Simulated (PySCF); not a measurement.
# C₃H₁₀Si₂: NMR shifts and electronic excitations at several levels of theory

Aim: compute the NMR shifts and electronic excitations of C₃H₁₀Si₂ (`C[SiH]1C[SiH2]C1`) at several levels, and see how far they spread and what each costs.

Computed with PySCF 2.14.0, with density-fitted response routines of our own, on a single molecule in the gas phase. Atoms are numbered from 0 throughout.

## 1. Starting geometry

15 atoms, charge 0, multiplicity 1; geometry from: GFN2-xTB. The atoms were then displaced at random by about 0.01 Å, so the start is not that level's minimum.

Bonds of the start (Å): C0–Si1 1.91, Si1–C2 1.94, C2–Si3 1.90, Si3–C4 1.88, C4–Si1 1.92, C0–H5 1.05, C0–H6 1.10, C0–H7 1.10, Si1–H8 1.49, C2–H9 1.09, C2–H10 1.07, Si3–H11 1.49, Si3–H12 1.49, C4–H13 1.11, C4–H14 1.08.

## 2. Relaxing the molecule at PBE0-D3(BJ)/def2-SVP

The job: settings as JSON, then the geometry in Å.

```
{"job": {"xc": "PBE0", "basis": "def2-SVP", "d3": "d3bj", "grid": 1, "shake": 0.01, "kind": "geom"}, "charge": 0, "multiplicity": 1}
C      2.151020    -0.325120    -0.532550
Si     0.620030    -0.346550     0.614550
C     -0.946560    -1.170510    -0.167520
Si    -1.848120     0.496960    -0.202730
C     -0.371340     1.295820     0.648920
H      2.543920    -1.287390    -0.675240
H      1.871180     0.082650    -1.515590
H      2.930490     0.339700    -0.140540
H      1.008570    -0.860420     1.955710
H     -1.389270    -1.926220     0.482000
H     -0.779560    -1.634460    -1.120830
H     -3.113050     0.514740     0.591500
H     -2.175470     1.012580    -1.558120
H     -0.592030     1.670530     1.668820
H      0.074850     2.120320     0.117030
```

Launch:

```
$ OMP_NUM_THREADS=1 python probes_run.py task.json out
```

One launch serves the whole session: the jobs run in the order shown.

Standard output:

```text
step   0  E = -698.68177054  max force = 0.036983
step   1  E = -698.68722690  max force = 0.007996
step   2  E = -698.68799457  max force = 0.002112
step   3  E = -698.68806967  max force = 0.001038
step   4  E = -698.68808429  max force = 0.000320
optimisation converged
```

Run time: 55 s. Hardware: 1 thread of Arm Neoverse N1, shared host; peak memory 0.51 GiB.

Relaxation path:

| step | energy from step 0 (eV) | largest force component (eV/Å) |
| --- | --- | --- |
| 0 | 0.0000 | 1.9017 |
| 1 | -0.1485 | 0.4112 |
| 2 | -0.1694 | 0.1086 |
| 3 | -0.1714 | 0.0534 |
| 4 | -0.1718 | 0.0165 |

Close pairs (by a distance rule), those that changed most:

| bond | before (Å) | after (Å) | change (Å) |
| --- | --- | --- | --- |
| C0–H5 | 1.049 | 1.101 | +0.052 |
| C0–Si1 | 1.913 | 1.876 | -0.037 |
| C2–H10 | 1.073 | 1.101 | +0.028 |
| Si1–C2 | 1.935 | 1.909 | -0.026 |
| C4–H14 | 1.078 | 1.101 | +0.023 |
| Si3–C4 | 1.883 | 1.904 | +0.021 |
| Si1–H8 | 1.488 | 1.499 | +0.011 |
| C2–H9 | 1.090 | 1.101 | +0.011 |

The end geometry stands in the next job.

| at the end point | value |
| --- | --- |
| point group (found at 0.08 Å tolerance) | Cs |
| rotational constants (GHz, main isotopes) | 5.391, 2.185, 1.917 |
| dipole moment (D) | 0.73 |

## 3. Nuclear shieldings: PBE0/6-31G*

The job: settings as JSON, then the geometry in Å.

```
{"job": {"kind": "nmr", "xc": "PBE0", "basis": "6-31G*", "pop": true}, "charge": 0, "multiplicity": 1}
C      1.962305    -0.209560    -0.881519
Si     0.689877    -0.318592     0.492801
C     -0.898786    -1.240008    -0.028454
Si    -1.819959     0.421491     0.098537
C     -0.273069     1.305582     0.769718
H      2.390192    -1.200122    -1.099538
H      1.496722     0.170976    -1.804444
H      2.786811     0.467987    -0.610129
H      1.317612    -0.861739     1.740510
H     -1.243792    -2.002123     0.687328
H     -0.872205    -1.697407    -1.029399
H     -2.987414     0.416292     1.035477
H     -2.274029     0.947638    -1.227264
H     -0.356821     1.604217     1.826477
H      0.075435     2.176830     0.194503
```

Level: GIAO PBE0/6-31G* NMR shielding, non-relativistic, gas phase.

Standard output:

```text
coarse grid: 12712 points
cycle   1  E = -698.8868153945  dE =  1.968e-01  |g| = 5.325e-01  |ddm| = 3.217e+00
cycle   2  E = -698.8539209559  dE =  3.289e-02  |g| = 6.177e-01  |ddm| = 1.212e+00
cycle   3  E = -698.9608129627  dE = -1.069e-01  |g| = 3.900e-02  |ddm| = 7.507e-01
cycle   4  E = -698.9611988786  dE = -3.859e-04  |g| = 1.964e-02  |ddm| = 7.499e-02
cycle   5  E = -698.9613024541  dE = -1.036e-04  |g| = 3.242e-03  |ddm| = 2.134e-02
cycle   6  E = -698.9613055500  dE = -3.096e-06  |g| = 7.337e-04  |ddm| = 4.659e-03
final grid: 111200 points
cycle   7  E = -698.9030805407  dE = -1.317e-05  |g| = 7.195e-03  |ddm| = 1.571e-02
cycle   8  E = -698.9030742844  dE =  6.256e-06  |g| = 8.720e-03  |ddm| = 1.582e-02
cycle   9  E = -698.9030947703  dE = -2.049e-05  |g| = 3.232e-04  |ddm| = 8.868e-03
cycle  10  E = -698.9030947973  dE = -2.709e-08  |g| = 1.301e-04  |ddm| = 5.564e-04
cycle  11  E = -698.9030948018  dE = -4.428e-09  |g| = 2.639e-05  |ddm| = 1.359e-04
cycle  12  E = -698.9030948020  dE = -2.062e-10  |g| = 6.489e-06  |ddm| = 3.713e-05
converged SCF energy = -698.9030948020

GIAO shielding tensors (ppm)
atom      isotropic    diamagn.    paramagn.     s11        s22        s33       span
  0 C      193.478     251.602     -58.124    185.473    196.783    198.178     12.705
  1 Si     409.149     882.394    -473.245    375.564    415.399    436.482     60.918
  2 C      199.048     251.728     -52.680    189.972    199.414    207.758     17.786
  3 Si     428.718     881.932    -453.215    398.745    419.534    467.875     69.130
  4 C      199.113     251.710     -52.597    189.875    199.662    207.801     17.927
  5 H       31.646      29.513       2.133     27.479     28.740     38.721     11.242
  6 H       31.561      30.940       0.621     27.350     30.497     36.836      9.485
  7 H       31.636      29.508       2.128     27.460     28.723     38.725     11.266
  8 H       26.555      30.286      -3.731     24.036     24.392     31.236      7.200
  9 H       31.484      29.769       1.716     27.601     28.103     38.748     11.147
 10 H       31.800      30.470       1.330     27.710     29.043     38.647     10.937
 11 H       26.782      29.473      -2.691     23.348     24.984     32.014      8.666
 12 H       26.792      30.054      -3.262     23.753     24.929     31.694      7.941
 13 H       31.478      29.767       1.711     27.631     28.111     38.692     11.061
 14 H       31.800      30.422       1.378     27.698     28.977     38.726     11.029
```

Run time: 16 s. Hardware: 1 thread of Arm Neoverse N1, shared host; peak memory 0.59 GiB.

Shifts follow as δ = σ(reference) − σ, with reference shieldings (ppm) from runs at the same level and on the same kind of geometry: ¹H TMS 31.96, ¹³C TMS 194.1, ²⁹Si TMS 418.1. The references are single molecules in the gas phase. Atoms listed in one row are averaged.

| atoms | environment | σ (ppm) | δ (ppm) |
| --- | --- | --- | --- |
| C0 | methyl carbon bonded to Si | 193.5 | 0.7 |
| C2, C4 | sp3 CH2 bonded to 2 Si | 199.1 | -4.9 |
| H8 | hydrogen on a silicon bonded to 3 C, in a 4-membered ring | 26.55 | 5.41 |
| H11 | hydrogen on a silicon bonded to 2 C, in a 4-membered ring | 26.78 | 5.18 |
| H12 | hydrogen on a silicon bonded to 2 C, in a 4-membered ring | 26.79 | 5.17 |
| H9, H13 | hydrogen on an sp3 CH2 bonded to 2 Si | 31.48 | 0.48 |
| H5, H6, H7 | hydrogen on a methyl carbon bonded to Si | 31.61 | 0.35 |
| H10, H14 | hydrogen on an sp3 CH2 bonded to 2 Si | 31.80 | 0.16 |
| Si1 | silicon bonded to 3 C, H, in a 4-membered ring | 409.1 | 8.9 |
| Si3 | silicon bonded to 2 C, 2 H, in a 4-membered ring | 428.7 | -10.6 |

Charges from the same density, by scheme (e):

| atoms | Mulliken | IAO | Hirshfeld | ESP fit |
| --- | --- | --- | --- | --- |
| C0 | -0.76 | -0.71 | -0.19 | -0.82 |
| Si1 | 0.65 | 0.91 | 0.32 | 0.80 |
| C2, C4 | -0.78 | -0.84 | -0.25 | -0.70 |
| Si3 | 0.48 | 0.74 | 0.30 | 0.54 |

Mayer bond orders: C0–Si1 0.97, Si1–C2 0.92, C2–Si3 0.94, Si3–C4 0.94, C4–Si1 0.92.

Ring of atoms Si1, C2, Si3, C4: NICS(0) -0.7, NICS(1) -1.1, NICS(1)zz 4.2 ppm (means of both faces).

## 4. Shielding tensors: PBE0/6-311+G(2d,p)

Same as in step 3 but for these lines:

```diff
@@ -1,2 +1,2 @@
-{"job": {"kind": "nmr", "xc": "PBE0", "basis": "6-31G*", "pop": true}, "charge": 0, "multiplicity": 1}
+{"job": {"kind": "nmr", "xc": "PBE0", "basis": "6-311+G(2d,p)", "pop": true}, "charge": 0, "multiplicity": 1}
 C      1.962305    -0.209560    -0.881519
```

Method: GIAO PBE0/6-311+G(2d,p) NMR shielding, non-relativistic, gas phase.

Standard output:

```text
coarse grid: 12712 points
cycle   1  E = -698.9210975815  dE =  1.744e-01  |g| = 5.615e-01  |ddm| = 3.048e+00
cycle   2  E = -698.8806790715  dE =  4.042e-02  |g| = 6.620e-01  |ddm| = 9.527e-01
cycle   3  E = -698.9958946268  dE = -1.152e-01  |g| = 5.477e-02  |ddm| = 5.955e-01
cycle   4  E = -698.9965784797  dE = -6.839e-04  |g| = 2.368e-02  |ddm| = 7.549e-02
cycle   5  E = -698.9967162914  dE = -1.378e-04  |g| = 5.040e-03  |ddm| = 2.392e-02
cycle   6  E = -698.9967223194  dE = -6.028e-06  |g| = 1.215e-03  |ddm| = 4.839e-03
final grid: 111200 points
cycle   7  E = -698.9972299148  dE = -3.316e-05  |g| = 7.190e-03  |ddm| = 3.667e-02
cycle   8  E = -698.9972231487  dE =  6.766e-06  |g| = 8.832e-03  |ddm| = 1.267e-02
cycle   9  E = -698.9972430786  dE = -1.993e-05  |g| = 3.506e-04  |ddm| = 6.919e-03
cycle  10  E = -698.9972431058  dE = -2.724e-08  |g| = 1.891e-04  |ddm| = 5.534e-04
cycle  11  E = -698.9972431151  dE = -9.252e-09  |g| = 3.710e-05  |ddm| = 1.948e-04
cycle  12  E = -698.9972431154  dE = -3.670e-10  |g| = 1.042e-05  |ddm| = 4.430e-05
converged SCF energy = -698.9972431154

GIAO shielding tensors (ppm)
atom      isotropic    diamagn.    paramagn.     s11        s22        s33       span
  0 C      185.675     246.200     -60.525    177.347    188.530    191.148     13.801
  1 Si     347.464     878.166    -530.702    310.361    357.620    374.413     64.052
  2 C      190.678     245.508     -54.830    179.542    191.758    200.733     21.190
  3 Si     379.255     879.092    -499.837    349.446    364.090    424.230     74.783
  4 C      190.724     245.427     -54.703    179.442    191.982    200.748     21.306
  5 H       31.172      29.166       2.006     27.356     28.230     37.931     10.575
  6 H       31.051      30.289       0.762     27.481     29.741     35.931      8.451
  7 H       31.165      29.166       1.999     27.330     28.223     37.941     10.610
  8 H       25.980      28.621      -2.641     23.554     23.922     30.465      6.910
  9 H       30.916      30.254       0.662     27.407     27.862     37.480     10.073
 10 H       31.246      30.495       0.751     27.518     28.820     37.399      9.881
 11 H       26.205      29.322      -3.116     22.941     24.468     31.207      8.265
 12 H       26.269      29.652      -3.384     23.374     24.443     30.989      7.616
 13 H       30.906      30.232       0.674     27.429     27.864     37.425      9.996
 14 H       31.248      30.446       0.802     27.505     28.759     37.479      9.974
```

It took 45 s on 1 thread of Arm Neoverse N1, shared host; peak memory 0.99 GiB.

In short: δ C0 0.8, C2 -4.3, Si1 -3.0, Si3 -34.8, H8 5.53, H11 5.30 ppm (means over like atoms).

## 5. Shielding tensors: PBE0/def2-SVP

Same as in step 4 but for these lines:

```diff
@@ -1,2 +1,2 @@
-{"job": {"kind": "nmr", "xc": "PBE0", "basis": "6-311+G(2d,p)", "pop": true}, "charge": 0, "multiplicity": 1}
+{"job": {"kind": "nmr", "xc": "PBE0", "basis": "def2-SVP", "pop": true}, "charge": 0, "multiplicity": 1}
 C      1.962305    -0.209560    -0.881519
```

Level: GIAO PBE0/def2-SVP NMR shielding, non-relativistic, gas phase.

Standard output:

```text
coarse grid: 12712 points
cycle   1  E = -698.5193810513  dE =  1.605e-01  |g| = 4.995e-01  |ddm| = 3.638e+00
cycle   2  E = -698.4895469460  dE =  2.983e-02  |g| = 5.854e-01  |ddm| = 1.180e+00
cycle   3  E = -698.5855606577  dE = -9.601e-02  |g| = 3.892e-02  |ddm| = 6.914e-01
cycle   4  E = -698.5859508216  dE = -3.902e-04  |g| = 1.918e-02  |ddm| = 7.426e-02
cycle   5  E = -698.5860510797  dE = -1.003e-04  |g| = 3.469e-03  |ddm| = 2.196e-02
cycle   6  E = -698.5860545197  dE = -3.440e-06  |g| = 8.676e-04  |ddm| = 4.804e-03
final grid: 111200 points
cycle   7  E = -698.6756199107  dE = -1.331e-05  |g| = 6.783e-03  |ddm| = 1.882e-02
cycle   8  E = -698.6756138963  dE =  6.014e-06  |g| = 8.253e-03  |ddm| = 1.516e-02
cycle   9  E = -698.6756324424  dE = -1.855e-05  |g| = 2.992e-04  |ddm| = 8.608e-03
cycle  10  E = -698.6756324667  dE = -2.430e-08  |g| = 1.156e-04  |ddm| = 4.900e-04
cycle  11  E = -698.6756324702  dE = -3.539e-09  |g| = 2.114e-05  |ddm| = 1.304e-04
cycle  12  E = -698.6756324703  dE = -1.426e-10  |g| = 5.435e-06  |ddm| = 3.306e-05
converged SCF energy = -698.6756324703

GIAO shielding tensors (ppm)
atom      isotropic    diamagn.    paramagn.     s11        s22        s33       span
  0 C      193.036     247.954     -54.918    185.029    196.030    198.049     13.020
  1 Si     414.697     881.915    -467.218    382.230    424.761    437.099     54.869
  2 C      200.156     250.706     -50.550    191.457    200.523    208.486     17.029
  3 Si     444.477     881.035    -436.558    417.577    427.664    488.190     70.614
  4 C      200.220     250.701     -50.481    191.327    200.841    208.493     17.167
  5 H       31.067      29.155       1.912     27.003     27.959     38.239     11.236
  6 H       30.957      31.117      -0.160     27.069     29.487     36.315      9.246
  7 H       31.059      29.156       1.903     26.983     27.951     38.244     11.261
  8 H       26.166      30.282      -4.116     23.565     24.042     30.892      7.327
  9 H       30.845      30.375       0.470     27.027     27.515     37.993     10.966
 10 H       31.182      31.264      -0.081     27.192     28.479     37.877     10.685
 11 H       26.345      29.060      -2.714     23.009     24.439     31.588      8.579
 12 H       26.395      29.632      -3.237     23.480     24.390     31.314      7.834
 13 H       30.836      30.360       0.476     27.052     27.518     37.939     10.886
 14 H       31.183      31.223      -0.039     27.180     28.415     37.955     10.775
```

Run time: 20 s. Hardware: 1 thread of Arm Neoverse N1, shared host; peak memory 0.68 GiB.

In short: δ C0 0.7, C2 -6.5, Si1 -7.5, Si3 -37.3, H8 5.18, H11 5.00 ppm (means over like atoms).

## 6. Shielding tensors: PBE0/def2-TZVP

Same as in step 5 but for these lines:

```diff
@@ -1,2 +1,2 @@
-{"job": {"kind": "nmr", "xc": "PBE0", "basis": "def2-SVP", "pop": true}, "charge": 0, "multiplicity": 1}
+{"job": {"kind": "nmr", "xc": "PBE0", "basis": "def2-TZVP", "pop": true}, "charge": 0, "multiplicity": 1}
 C      1.962305    -0.209560    -0.881519
```

With the program's defaults for keys left out, this is: GIAO PBE0/def2-TZVP NMR shielding, non-relativistic, gas phase.

Standard output:

```text
coarse grid: 12712 points
cycle   1  E = -698.9410751193  dE =  1.757e-01  |g| = 5.570e-01  |ddm| = 2.731e+00
cycle   2  E = -698.8997344769  dE =  4.134e-02  |g| = 6.648e-01  |ddm| = 9.418e-01
cycle   3  E = -699.0165052298  dE = -1.168e-01  |g| = 5.146e-02  |ddm| = 5.777e-01
cycle   4  E = -699.0171104406  dE = -6.052e-04  |g| = 2.380e-02  |ddm| = 5.802e-02
cycle   5  E = -699.0172515987  dE = -1.412e-04  |g| = 4.748e-03  |ddm| = 1.959e-02
cycle   6  E = -699.0172570554  dE = -5.457e-06  |g| = 1.170e-03  |ddm| = 3.954e-03
final grid: 111200 points
cycle   7  E = -699.0088486568  dE = -3.574e-05  |g| = 7.416e-03  |ddm| = 4.197e-02
cycle   8  E = -699.0088416607  dE =  6.996e-06  |g| = 9.013e-03  |ddm| = 1.189e-02
cycle   9  E = -699.0088622621  dE = -2.060e-05  |g| = 3.895e-04  |ddm| = 6.501e-03
cycle  10  E = -699.0088622965  dE = -3.433e-08  |g| = 2.078e-04  |ddm| = 5.047e-04
cycle  11  E = -699.0088623077  dE = -1.123e-08  |g| = 3.922e-05  |ddm| = 1.653e-04
cycle  12  E = -699.0088623081  dE = -4.075e-10  |g| = 1.133e-05  |ddm| = 3.795e-05
converged SCF energy = -699.0088623081

GIAO shielding tensors (ppm)
atom      isotropic    diamagn.    paramagn.     s11        s22        s33       span
  0 C      186.072     245.892     -59.820    177.840    189.015    191.362     13.522
  1 Si     334.865     876.672    -541.807    296.891    345.015    362.690     65.799
  2 C      191.371     245.695     -54.324    180.261    192.530    201.322     21.061
  3 Si     366.804     877.269    -510.465    335.117    352.677    412.618     77.501
  4 C      191.421     245.650     -54.229    180.179    192.756    201.330     21.151
  5 H       31.137      29.078       2.059     27.363     28.186     37.864     10.501
  6 H       31.055      30.315       0.740     27.584     29.718     35.863      8.279
  7 H       31.131      29.069       2.062     27.335     28.184     37.875     10.539
  8 H       25.913      30.243      -4.331     23.570     23.838     30.330      6.761
  9 H       30.909      29.433       1.476     27.384     27.895     37.449     10.065
 10 H       31.257      30.044       1.214     27.527     28.865     37.380      9.852
 11 H       26.121      28.974      -2.853     22.852     24.398     31.112      8.260
 12 H       26.193      29.429      -3.235     23.286     24.388     30.905      7.618
 13 H       30.901      29.425       1.476     27.409     27.899     37.394      9.984
 14 H       31.258      29.995       1.263     27.512     28.802     37.459      9.947
```

Wall time 53 s (1 thread of Arm Neoverse N1, shared host); peak memory 1 GiB.

Key values: δ C0 0.6, C2 -4.7, Si1 -3.3, Si3 -35.2, H8 5.57, H11 5.36 ppm (means over like atoms).

## 7. Shielding tensors: PBE0/cc-pVDZ

Same as in step 6 but for these lines:

```diff
@@ -1,2 +1,2 @@
-{"job": {"kind": "nmr", "xc": "PBE0", "basis": "def2-TZVP", "pop": true}, "charge": 0, "multiplicity": 1}
+{"job": {"kind": "nmr", "xc": "PBE0", "basis": "cc-pVDZ", "pop": true}, "charge": 0, "multiplicity": 1}
 C      1.962305    -0.209560    -0.881519
```

Level: GIAO PBE0/cc-pVDZ NMR shielding, non-relativistic, gas phase.

Standard output:

```text
coarse grid: 12712 points
cycle   1  E = -698.8531458131  dE =  2.406e-01  |g| = 5.111e-01  |ddm| = 6.623e+00
cycle   2  E = -698.8204771896  dE =  3.267e-02  |g| = 6.014e-01  |ddm| = 2.033e+00
cycle   3  E = -698.9219150207  dE = -1.014e-01  |g| = 4.196e-02  |ddm| = 1.090e+00
cycle   4  E = -698.9223929717  dE = -4.780e-04  |g| = 1.909e-02  |ddm| = 1.154e-01
cycle   5  E = -698.9224922576  dE = -9.929e-05  |g| = 3.569e-03  |ddm| = 4.043e-02
cycle   6  E = -698.9224959356  dE = -3.678e-06  |g| = 9.463e-04  |ddm| = 8.860e-03
final grid: 111200 points
cycle   7  E = -698.9371278025  dE = -1.012e-05  |g| = 7.373e-03  |ddm| = 4.521e-02
cycle   8  E = -698.9371204816  dE =  7.321e-06  |g| = 9.016e-03  |ddm| = 2.895e-02
cycle   9  E = -698.9371426660  dE = -2.218e-05  |g| = 3.496e-04  |ddm| = 1.611e-02
cycle  10  E = -698.9371427000  dE = -3.391e-08  |g| = 1.284e-04  |ddm| = 8.328e-04
cycle  11  E = -698.9371427043  dE = -4.351e-09  |g| = 2.442e-05  |ddm| = 2.566e-04
cycle  12  E = -698.9371427045  dE = -1.858e-10  |g| = 6.959e-06  |ddm| = 6.190e-05
converged SCF energy = -698.9371427045

GIAO shielding tensors (ppm)
atom      isotropic    diamagn.    paramagn.     s11        s22        s33       span
  0 C      195.703     245.302     -49.599    187.767    198.873    200.469     12.702
  1 Si     421.180     885.250    -464.070    387.133    428.885    447.520     60.387
  2 C      201.858     245.586     -43.728    192.430    202.694    210.451     18.021
  3 Si     447.160     883.515    -436.355    416.278    436.687    488.515     72.236
  4 C      201.928     245.563     -43.636    192.301    203.038    210.444     18.143
  5 H       30.970      28.744       2.225     27.023     27.890     37.996     10.972
  6 H       30.818      30.803       0.014     27.045     29.415     35.994      8.949
  7 H       30.964      28.752       2.212     27.005     27.885     38.001     10.997
  8 H       26.064      30.339      -4.275     23.478     23.818     30.896      7.418
  9 H       30.697      29.557       1.140     27.017     27.505     37.569     10.552
 10 H       31.065      30.545       0.520     27.202     28.471     37.521     10.319
 11 H       26.267      29.285      -3.017     22.849     24.329     31.623      8.774
 12 H       26.326      30.033      -3.707     23.321     24.287     31.371      8.049
 13 H       30.685      29.534       1.151     27.041     27.501     37.513     10.473
 14 H       31.069      30.502       0.567     27.194     28.412     37.600     10.406
```

Wall time 23 s (1 thread of Arm Neoverse N1, shared host); peak memory 0.72 GiB.

Key values: δ C0 1.1, C2 -5.1, Si1 -2.6, Si3 -28.6, H8 5.23, H11 5.02 ppm (means over like atoms).

(Continued in part 2 of 2.)
